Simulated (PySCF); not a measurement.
# B2H9NOSi2: a tour of settings

Aim: see how B2H9NOSi2 (`BOBN([SiH3])[SiH3]`) answers to the choice of functional, basis, grid and SCF options.

The runs use PySCF 2.14.0, with density-fitted response routines of our own; the level of theory stands in each step. All values are computed, except where a source is named. Atoms are numbered from 0 throughout.

## Step 1: Starting geometry

15 atoms, charge 0, multiplicity 1; geometry from: GFN2-xTB.

Bonds of the start (Å): B0–O1 1.30, O1–B2 1.32, B2–N3 1.43, N3–Si4 1.75, N3–Si5 1.75, B0–H6 1.18, B0–H7 1.18, B2–H8 1.18, Si4–H9 1.46, Si4–H10 1.47, Si4–H11 1.46, Si5–H12 1.46, Si5–H13 1.47, Si5–H14 1.46.

## Step 2: NMR shieldings: PBE0/pcSseg-1

Job settings and geometry (Å):

```
{"job": {"kind": "nmr", "xc": "PBE0", "basis": "pcSseg-1"}, "charge": 0, "multiplicity": 1}
B      2.715501    -1.029999    -0.188614
O      1.777098    -0.134920    -0.210158
B      0.831280     0.779310    -0.222896
N     -0.551160     0.413386    -0.204348
Si    -0.918859    -1.299405    -0.153060
Si    -1.796051     1.628532    -0.357428
H      3.147805    -1.453538    -1.205157
H      3.144512    -1.407432     0.847368
H      1.143901     1.915706    -0.251225
H     -2.369054    -1.399435     0.009522
H     -0.504952    -1.931167    -1.410638
H     -0.237220    -1.908429     0.991384
H     -2.949887     1.163096     0.412930
H     -2.143050     1.784830    -1.775984
H     -1.294278     2.887455     0.190736
```

With the program's defaults for keys left out, this is: GIAO PBE0/pcSseg-1 NMR shielding, non-relativistic, gas phase.

The run is started by

```sh
$ OMP_NUM_THREADS=1 python probes_run.py task.json out
```

One launch serves the whole session: the jobs run in the order shown.

The log of the run:

```text
coarse grid: 13152 points
cycle   1  E = -763.5692123709  dE =  4.914e-01  |g| = 6.667e-01  |ddm| = 3.339e+00
cycle   2  E = -763.4457725083  dE =  1.234e-01  |g| = 1.039e+00  |ddm| = 1.129e+00
cycle   3  E = -763.6504731799  dE = -2.047e-01  |g| = 7.169e-02  |ddm| = 7.738e-01
cycle   4  E = -763.6512844741  dE = -8.113e-04  |g| = 3.706e-02  |ddm| = 6.917e-02
cycle   5  E = -763.6515146933  dE = -2.302e-04  |g| = 1.254e-02  |ddm| = 2.750e-02
cycle   6  E = -763.6515490050  dE = -3.431e-05  |g| = 1.752e-03  |ddm| = 1.143e-02
cycle   7  E = -763.6515497314  dE = -7.265e-07  |g| = 3.239e-04  |ddm| = 1.750e-03
final grid: 116816 points
cycle   8  E = -763.6923406267  dE = -3.410e-05  |g| = 8.920e-03  |ddm| = 2.072e-02
cycle   9  E = -763.6923179830  dE =  2.264e-05  |g| = 1.444e-02  |ddm| = 1.233e-02
cycle  10  E = -763.6923553327  dE = -3.735e-05  |g| = 8.302e-04  |ddm| = 8.000e-03
cycle  11  E = -763.6923555255  dE = -1.928e-07  |g| = 1.565e-04  |ddm| = 9.643e-04
cycle  12  E = -763.6923555298  dE = -4.266e-09  |g| = 8.920e-05  |ddm| = 1.712e-04
cycle  13  E = -763.6923555312  dE = -1.443e-09  |g| = 2.267e-05  |ddm| = 7.921e-05
cycle  14  E = -763.6923555313  dE = -1.064e-10  |g| = 3.808e-06  |ddm| = 2.042e-05
converged SCF energy = -763.6923555313

GIAO shielding tensors (ppm)
atom      isotropic    diamagn.    paramagn.     s11        s22        s33       span
  0 B       58.249     195.530    -137.281      8.369     55.867    110.512    102.143
  1 O       48.252     391.523    -343.271    -87.164     46.636    185.283    272.446
  2 B       74.988     198.520    -123.532     43.016     82.124     99.825     56.809
  3 N      209.144     331.776    -122.631    114.632    250.564    262.237    147.605
  4 Si     404.616     881.134    -476.518    372.006    378.891    462.952     90.946
  5 Si     393.118     879.536    -486.419    348.903    370.454    459.995    111.092
  6 H       26.089      30.119      -4.031     25.334     25.901     27.031      1.697
  7 H       26.102      30.534      -4.432     25.342     25.881     27.082      1.739
  8 H       26.914      30.957      -4.042     23.744     26.656     30.342      6.598
  9 H       27.153      30.299      -3.146     23.640     26.522     31.299      7.660
 10 H       26.935      30.379      -3.444     23.646     24.802     32.356      8.710
 11 H       26.888      30.956      -4.068     23.362     25.340     31.963      8.601
 12 H       26.900      29.221      -2.321     23.470     25.853     31.376      7.906
 13 H       26.862      28.582      -1.720     23.126     24.937     32.522      9.395
 14 H       26.726      28.975      -2.250     23.528     25.325     31.324      7.796
```

Wall time 26 s (1 thread of Arm Neoverse V1, shared host); peak memory 0.74 GiB.

Shifts follow as δ = σ(reference) − σ, with reference shieldings (ppm) from runs at the same level and on the same kind of geometry: 1H TMS 31.72, 29Si TMS 349.2, 15N NH3 267.7, 17O H2O 336.1, 11B BF3·OEt2 100.1. The references are single molecules in the gas phase, so shifts against H2O, NH3, PH3, H3PO4 or CFCl3 are not on the usual liquid scales and can be off by tens of ppm. Atoms listed in one row are averaged.

| atoms | environment | σ (ppm) | δ (ppm) |
| --- | --- | --- | --- |
| H6, H7 | hydrogen on a boron bonded to O | 26.10 | 5.62 |
| H9, H10, H11, H12, H13, H14 | hydrogen on a silicon bonded to N | 26.91 | 4.81 |
| H8 | hydrogen on a boron bonded to N, O | 26.91 | 4.80 |
| B0 | boron bonded to O, 2 H | 58.2 | 41.8 |
| B2 | boron bonded to N, O, H | 75.0 | 25.1 |
| O1 | oxygen bonded to 2 B | 48.3 | 287.8 |
| N3 | nitrogen bonded to B, 2 Si | 209.1 | 58.6 |
| Si4, Si5 | silicon bonded to N, 3 H | 398.9 | -49.7 |

The run also stored atomic charges by several schemes (e):

| atoms | Mulliken | IAO | Hirshfeld | ESP fit |
| --- | --- | --- | --- | --- |
| B0 | 0.25 | 0.17 | 0.19 | 0.35 |
| O1 | -0.36 | -0.34 | -0.16 | -0.19 |
| B2 | 0.47 | 0.27 | 0.20 | 0.27 |
| N3 | -0.94 | -0.81 | -0.30 | -0.40 |
| Si4, Si5 | 0.61 | 0.75 | 0.36 | 0.45 |

Mayer bond orders: B0–O1 1.21, O1–B2 1.07, B2–N3 1.14, N3–Si4 0.86, N3–Si5 0.87.

Orbitals, density, ELF and potential are computed afterwards from the orbital file.

Frontier orbitals at PBE0/pcSseg-1, with the share of their density that lies nearest to each atom:

| orbital | energy (eV) | lies on |
| --- | --- | --- |
| HOMO | -7.82 | N3 40 %; O1 13 %; H6, H7, H13 about 8 % each |
| LUMO | -0.58 | B0 45 %; H6, H7 about 16 % each; O1 12 % |

ELF in a plane through or near 8 of the atoms.

Ten even steps from '0' (0.00) to '9' (1.00):
```
0000000000000000000000000000
0000000000000000000000000000
0000000000000000000000000000
0000000000028994000110000000
0000000000059999003883000000
0000000000039999019997100000
0000000134228997029997100000
0000011278761232123463100000
0000132166582287744821100000
0000143928772672674814300000
0000134126510485762379720000
0000012111001378621599830000
0000000000031472320037510000
0000000000243371999200000000
0000000000133108999700000000
0000000000001138999910000000
0000000000000015999600000000
0000000000000000231000000000
0000000000000000000000000000
0000000000000000000000000000
```
The map spans 12.1 Å across and 10.0 Å up, centred on the molecule. Atoms in the plane (x, y in Å): B0 (-2.9, 0.4), O1 (-1.6, 0.8), B2 (-0.3, 1.1), N3 (0.7, 0.1), Si4 (0.2, -1.6), Si5 (2.4, 0.5), H8 (-0.1, 2.2), H9 (1.4, -2.4).

log10 of the density (e/Å³) in the same plane.

Ten even steps from '0' (-4.0) to '9' (2.2):
```
0000000000000000000000000000
0000000000000100000000000000
0000000000011221111110000000
0000000001223333222222100000
0000000112234544333332210000
0000112233345665444544321000
0001223444556665445554321000
0012344556766765555654321000
0123455767976766667975432100
0123456967765678767865432100
0012445555555567665555432100
0012344444445566655555432100
0001223333455786554444321000
0000011123455786655432211000
0000000123345556665432110000
0000000012334445554321000000
0000000001223334443321000000
0000000000111222222110000000
0000000000000111111100000000
0000000000000000000000000000
```
The map spans 12.1 Å across and 10.0 Å up, centred on the molecule. Atoms in the plane (x, y in Å): B0 (-2.9, 0.4), O1 (-1.6, 0.8), B2 (-0.3, 1.1), N3 (0.7, 0.1), Si4 (0.2, -1.6), Si5 (2.4, 0.5), H8 (-0.1, 2.2), H9 (1.4, -2.4).

On the surface of density 0.002 e/bohr³ the electrostatic potential runs from -0.17 to 1.36 V.

## Step 3: Ultraviolet spectrum: PBE0/def2-SVPD

The job, as its differences from that of step 2:

```diff
@@ -1,2 +1,2 @@
-{"job": {"kind": "nmr", "xc": "PBE0", "basis": "pcSseg-1"}, "charge": 0, "multiplicity": 1}
+{"job": {"kind": "uv", "xc": "PBE0", "basis": "def2-SVPD", "nstates": 6, "ntriplets": 2}, "charge": 0, "multiplicity": 1}
 B      2.715501    -1.029999    -0.188614
```

With the program's defaults for keys left out, this is: TDDFT PBE0/def2-SVPD, vertical, gas phase, core orbitals frozen in the response.

The log of the run:

```text
coarse grid: 13152 points
cycle   1  E = -763.2437142468  dE =  4.613e-01  |g| = 6.380e-01  |ddm| = 6.231e+00
cycle   2  E = -763.1220194857  dE =  1.217e-01  |g| = 1.004e+00  |ddm| = 1.789e+00
cycle   3  E = -763.3228334725  dE = -2.008e-01  |g| = 6.355e-02  |ddm| = 1.055e+00
cycle   4  E = -763.3235704059  dE = -7.369e-04  |g| = 3.343e-02  |ddm| = 1.978e-01
cycle   5  E = -763.3237800794  dE = -2.097e-04  |g| = 1.105e-02  |ddm| = 5.007e-02
cycle   6  E = -763.3238092349  dE = -2.916e-05  |g| = 1.740e-03  |ddm| = 1.926e-02
cycle   7  E = -763.3238099853  dE = -7.503e-07  |g| = 3.247e-04  |ddm| = 4.245e-03
final grid: 116816 points
cycle   8  E = -763.4250603736  dE = -3.195e-05  |g| = 8.085e-03  |ddm| = 1.184e-01
cycle   9  E = -763.4250398301  dE =  2.054e-05  |g| = 1.323e-02  |ddm| = 2.350e-02
cycle  10  E = -763.4250735513  dE = -3.372e-05  |g| = 7.382e-04  |ddm| = 1.245e-02
cycle  11  E = -763.4250737160  dE = -1.647e-07  |g| = 1.450e-04  |ddm| = 2.363e-03
cycle  12  E = -763.4250737197  dE = -3.709e-09  |g| = 9.232e-05  |ddm| = 3.583e-04
cycle  13  E = -763.4250737214  dE = -1.669e-09  |g| = 2.088e-05  |ddm| = 1.310e-04
cycle  14  E = -763.4250737215  dE = -1.025e-10  |g| = 3.993e-06  |ddm| = 3.921e-05
converged SCF energy = -763.4250737215

Static polarisability (au): isotropic 91.388, principal 75.217 87.915 111.031

Singlet excitations
state   eV       nm        f      main configurations
  1   5.6593    219.1   0.00051   H->L 0.82, H-1->L 0.16
  2   6.5670    188.8   0.00065   H->L+2 0.77, H-1->L 0.13
  3   6.6236    187.2   0.10778   H->L+1 0.95
  4   6.8352    181.4   0.00093   H-1->L 0.67, H->L+2 0.17, H->L 0.13
  5   7.3335    169.1   0.01456   H->L+3 0.95
  6   7.6774    161.5   0.00914   H->L+4 0.72

Triplet excitations (Tamm-Dancoff, eV): 5.1799 6.0079
```

Run time: 35 s. Hardware: 1 thread of Arm Neoverse V1, shared host; peak memory 0.85 GiB.

Frontier orbitals and where they lie:

| orbital | eV | atoms |
| --- | --- | --- |
| HOMO−3 | -9.60 | Si4 20 %, Si5 20 %, H9 16 % |
| HOMO−2 | -9.42 | B2 22 %, H8 19 %, N3 17 % |
| HOMO−1 | -8.91 | B0 24 %, O1 16 %, H6 13 % |
| HOMO | -7.82 | N3 36 %, O1 12 %, B0 9 % |
| LUMO | -0.70 | B0 44 %, O1 21 %, H6 11 % |
| LUMO+1 | -0.04 | B2 25 %, O1 15 %, N3 13 % |
| LUMO+2 | 0.05 | Si4 22 %, Si5 20 %, B2 10 % |

With each of the 6 states as a Gaussian band of 0.4 eV half-width at 1/e, the curve within the window shown has maxima at 187 nm (ε 4,400) L/(mol cm). Beyond the last state computed it falls off for lack of states. The curve at chosen wavelengths:

nm, ε (L/mol/cm) and a bar:
```
      155        255 ##
      159        521 ####
      162        710 #####
      166        874 ######
      169        977 #######
      173       1341 #########
      176       1964 #############
      180       3182 #####################
      183       4022 ###########################
      187       4440 ##############################
      191       3864 ##########################
      194       3020 ####################
      198       1833 ############
      201       1125 ########
      205        517 ###
      208        268 ##
      212        109 #
      216         50 
      219         33 
      223         22 
      226         18 
      230         13 
      233         10 
      237          6 
      240          4 
      244          2
```

Leading natural transition orbitals of singlet state 3: the hole lies on N3 44 %; O1 11 %; H13 9 %; the particle on B2 25 %; H8 15 %; H13 9 %.

Leading natural transition orbitals of singlet state 1: the hole lies on O1 22 %; N3 20 %; H6, H7 about 20 % each; the particle on B0 45 %; H6, H7 about 16 % each; O1 12 %.

Ground-state properties from the same run:

| property | computed |
| --- | --- |
| dipole moment (D) | 0.73 |
| polarisability (Å³) | 13.54 |
| HOMO–LUMO gap (eV) | 7.13 |
| −ε(HOMO) (eV) | 7.82 |

## Step 4: Ultraviolet spectrum: wB97X-D/6-311G**

The job, as its differences from that of step 3:

```diff
@@ -1,2 +1,2 @@
-{"job": {"kind": "uv", "xc": "PBE0", "basis": "def2-SVPD", "nstates": 6, "ntriplets": 2}, "charge": 0, "multiplicity": 1}
+{"job": {"kind": "uv", "xc": "wB97X-D", "basis": "6-311G**", "nstates": 25, "ntriplets": 0, "tda": true, "scf": {"conv": 1e-11}}, "charge": 0, "multiplicity": 1}
 B      2.715501    -1.029999    -0.188614
```

With the program's defaults for keys left out, this is: TDA wB97X-D/6-311G**, vertical, gas phase, core orbitals frozen in the response.

The log of the run:

```text
final grid: 116816 points
cycle   1  E = -764.0933957347  dE =  6.090e-01  |g| = 7.371e-01  |ddm| = 2.837e+00
cycle   2  E = -764.0769315129  dE =  1.646e-02  |g| = 8.402e-01  |ddm| = 7.944e-01
cycle   3  E = -764.1972970496  dE = -1.204e-01  |g| = 5.540e-02  |ddm| = 4.480e-01
cycle   4  E = -764.1979668136  dE = -6.698e-04  |g| = 3.278e-02  |ddm| = 6.357e-02
cycle   5  E = -764.1981380863  dE = -1.713e-04  |g| = 9.309e-03  |ddm| = 2.238e-02
cycle   6  E = -764.1981573610  dE = -1.927e-05  |g| = 1.879e-03  |ddm| = 7.997e-03
cycle   7  E = -764.1981584087  dE = -1.048e-06  |g| = 2.559e-04  |ddm| = 2.845e-03
cycle   8  E = -764.1981584514  dE = -4.267e-08  |g| = 8.198e-05  |ddm| = 6.884e-04
cycle   9  E = -764.1981584541  dE = -2.762e-09  |g| = 2.777e-05  |ddm| = 1.598e-04
cycle  10  E = -764.1981584544  dE = -2.592e-10  |g| = 5.990e-06  |ddm| = 3.924e-05
cycle  11  E = -764.1981584544  dE = -1.637e-11  |g| = 1.869e-06  |ddm| = 1.169e-05
cycle  12  E = -764.1981584544  dE = -4.547e-13  |g| = 7.925e-07  |ddm| = 2.443e-06
converged SCF energy = -764.1981584544

Static polarisability (au): isotropic 81.637, principal 69.023 76.143 99.745

Singlet excitations
state   eV       nm        f      main configurations
  1   6.0120    206.2   0.00033   H->L 0.59, H-1->L 0.35
  2   7.0128    176.8   0.00050   H->L+1 0.76, H->L 0.08
  3   7.1894    172.5   0.14338   H->L+2 0.89
  4   7.8089    158.8   0.00079   H-1->L 0.49, H->L 0.28, H->L+1 0.10
  5   8.2002    151.2   0.01734   H-2->L+2 0.56, H->L+3 0.21
  6   8.2696    149.9   0.00929   H->L+3 0.51, H-2->L+2 0.22
  7   8.4031    147.5   0.18490   H->L+4 0.66
  8   8.5472    145.1   0.11950   H-2->L 0.82
  9   8.6707    143.0   0.03987   H-3->L+1 0.56, H-3->L 0.11
 10   8.7216    142.2   0.04803   H->L+5 0.40, H-1->L+2 0.16
 11   8.9283    138.9   0.04683   H-1->L+2 0.26, H-1->L+1 0.22, H->L+7 0.11
 12   8.9660    138.3   0.01096   H->L+6 0.56, H-1->L+2 0.17
 13   9.0074    137.6   0.04648   H-5->L+1 0.22, H-2->L+1 0.19, H-3->L+3 0.11
 14   9.0604    136.8   0.00833   H-1->L+1 0.28, H->L+5 0.17, H-1->L+2 0.14
 15   9.1958    134.8   0.01958   H->L+7 0.35, H-4->L+1 0.17, H-3->L+2 0.14
 16   9.2743    133.7   0.02094   H-3->L+2 0.39, H->L+7 0.13
 17   9.4233    131.6   0.04710   H-2->L+1 0.40, H-5->L+1 0.11
 18   9.5006    130.5   0.07003   H->L+8 0.53
 19   9.5195    130.2   0.02193   H-4->L+1 0.24, H->L+8 0.18, H-3->L+2 0.10
 20   9.6081    129.0   0.14191   H-5->L 0.19, H-3->L 0.15, H-4->L 0.14
 21   9.6092    129.0   0.09279   H-4->L+2 0.23, H-3->L 0.16, H-6->L+2 0.09
 22   9.6733    128.2   0.11499   H-5->L+2 0.27, H-3->L 0.18, H-4->L+2 0.12
 23   9.7171    127.6   0.01135   H-6->L+2 0.58, H-3->L+2 0.11
 24   9.7882    126.7   0.04212   H-5->L+2 0.33, H->L+9 0.09, H-4->L 0.08
 25   9.9388    124.7   0.01661   H-4->L+2 0.30, H->L+9 0.29
```

It took 30 s on 1 thread of Arm Neoverse V1, shared host; peak memory 0.8 GiB.

Key values: HOMO -9.62 eV, LUMO 1.39 eV; lowest singlet 6.01 eV.

## Step 5: Shielding tensors: PBE0/pcSseg-1

The job, as its differences from that of step 4:

```diff
@@ -1,2 +1,2 @@
-{"job": {"kind": "uv", "xc": "wB97X-D", "basis": "6-311G**", "nstates": 25, "ntriplets": 0, "tda": true, "scf": {"conv": 1e-11}}, "charge": 0, "multiplicity": 1}
+{"job": {"kind": "nmr", "xc": "PBE0", "basis": "pcSseg-1", "pop": false, "scf": {"damp": 0.1}, "grid": 1}, "charge": 0, "multiplicity": 1}
 B      2.715501    -1.029999    -0.188614
```

Method: GIAO PBE0/pcSseg-1 NMR shielding, non-relativistic, gas phase.

The log of the run:

```text
damping 0.10 in the first 6 cycles
final grid: 55736 points
cycle   1  E = -763.6092419865  dE =  4.923e-01  |g| = 6.717e-01  |ddm| = 3.337e+00
cycle   2  E = -763.5473780209  dE =  6.186e-02  |g| = 8.765e-01  |ddm| = 9.980e-01
cycle   3  E = -763.4694633543  dE =  7.791e-02  |g| = 1.137e+00  |ddm| = 1.223e+00
cycle   4  E = -763.2049724254  dE =  2.645e-01  |g| = 1.566e+00  |ddm| = 1.761e+00
cycle   5  E = -763.0094863678  dE =  1.955e-01  |g| = 2.013e+00  |ddm| = 2.141e+00
cycle   6  E = -760.8990147473  dE =  2.110e+00  |g| = 3.334e+00  |ddm| = 4.738e+00
cycle   7  E = -753.3661751242  dE =  7.533e+00  |g| = 6.664e+00  |ddm| = 6.425e+00
cycle   8  E = -763.1430234607  dE = -9.777e+00  |g| = 1.755e+00  |ddm| = 4.140e+00
cycle   9  E = -763.5595393562  dE = -4.165e-01  |g| = 6.881e-01  |ddm| = 1.328e+00
cycle  10  E = -763.6793045204  dE = -1.198e-01  |g| = 2.516e-01  |ddm| = 6.288e-01
cycle  11  E = -763.6892077623  dE = -9.903e-03  |g| = 1.187e-01  |ddm| = 2.502e-01
cycle  12  E = -763.6921434012  dE = -2.936e-03  |g| = 3.453e-02  |ddm| = 1.017e-01
cycle  13  E = -763.6923804623  dE = -2.371e-04  |g| = 6.458e-03  |ddm| = 2.491e-02
cycle  14  E = -763.6923906514  dE = -1.019e-05  |g| = 8.127e-04  |ddm| = 5.947e-03
cycle  15  E = -763.6923907788  dE = -1.274e-07  |g| = 1.499e-04  |ddm| = 9.363e-04
cycle  16  E = -763.6923907844  dE = -5.637e-09  |g| = 3.601e-05  |ddm| = 2.267e-04
cycle  17  E = -763.6923907848  dE = -3.561e-10  |g| = 1.013e-05  |ddm| = 4.706e-05
converged SCF energy = -763.6923907848

GIAO shielding tensors (ppm)
atom      isotropic    diamagn.    paramagn.     s11        s22        s33       span
  0 B       58.244     195.529    -137.285      8.361     55.861    110.510    102.150
  1 O       48.251     391.526    -343.275    -87.172     46.640    185.284    272.456
  2 B       74.988     198.523    -123.535     43.015     82.124     99.824     56.810
  3 N      209.137     331.786    -122.649    114.622    250.538    262.252    147.630
  4 Si     404.622     881.134    -476.512    371.991    378.944    462.930     90.938
  5 Si     393.115     879.536    -486.420    348.885    370.465    459.997    111.112
  6 H       26.088      30.120      -4.031     25.334     25.901     27.031      1.696
  7 H       26.102      30.534      -4.432     25.342     25.881     27.082      1.740
  8 H       26.914      30.956      -4.042     23.743     26.656     30.342      6.598
  9 H       27.154      30.299      -3.145     23.639     26.522     31.299      7.660
 10 H       26.936      30.379      -3.443     23.648     24.804     32.357      8.709
 11 H       26.887      30.955      -4.068     23.360     25.339     31.962      8.602
 12 H       26.900      29.220      -2.320     23.470     25.854     31.376      7.906
 13 H       26.861      28.582      -1.721     23.126     24.937     32.521      9.395
 14 H       26.727      28.976      -2.249     23.529     25.325     31.325      7.796
```

Wall time 14 s (1 thread of Arm Neoverse V1, shared host); peak memory 0.73 GiB.

This run: δ B0 41.8, B2 25.1, O1 287.8, N3 58.6, H6 5.62, H9 4.81 ppm (means over like atoms).

(Part 1 of 2 ends here.)
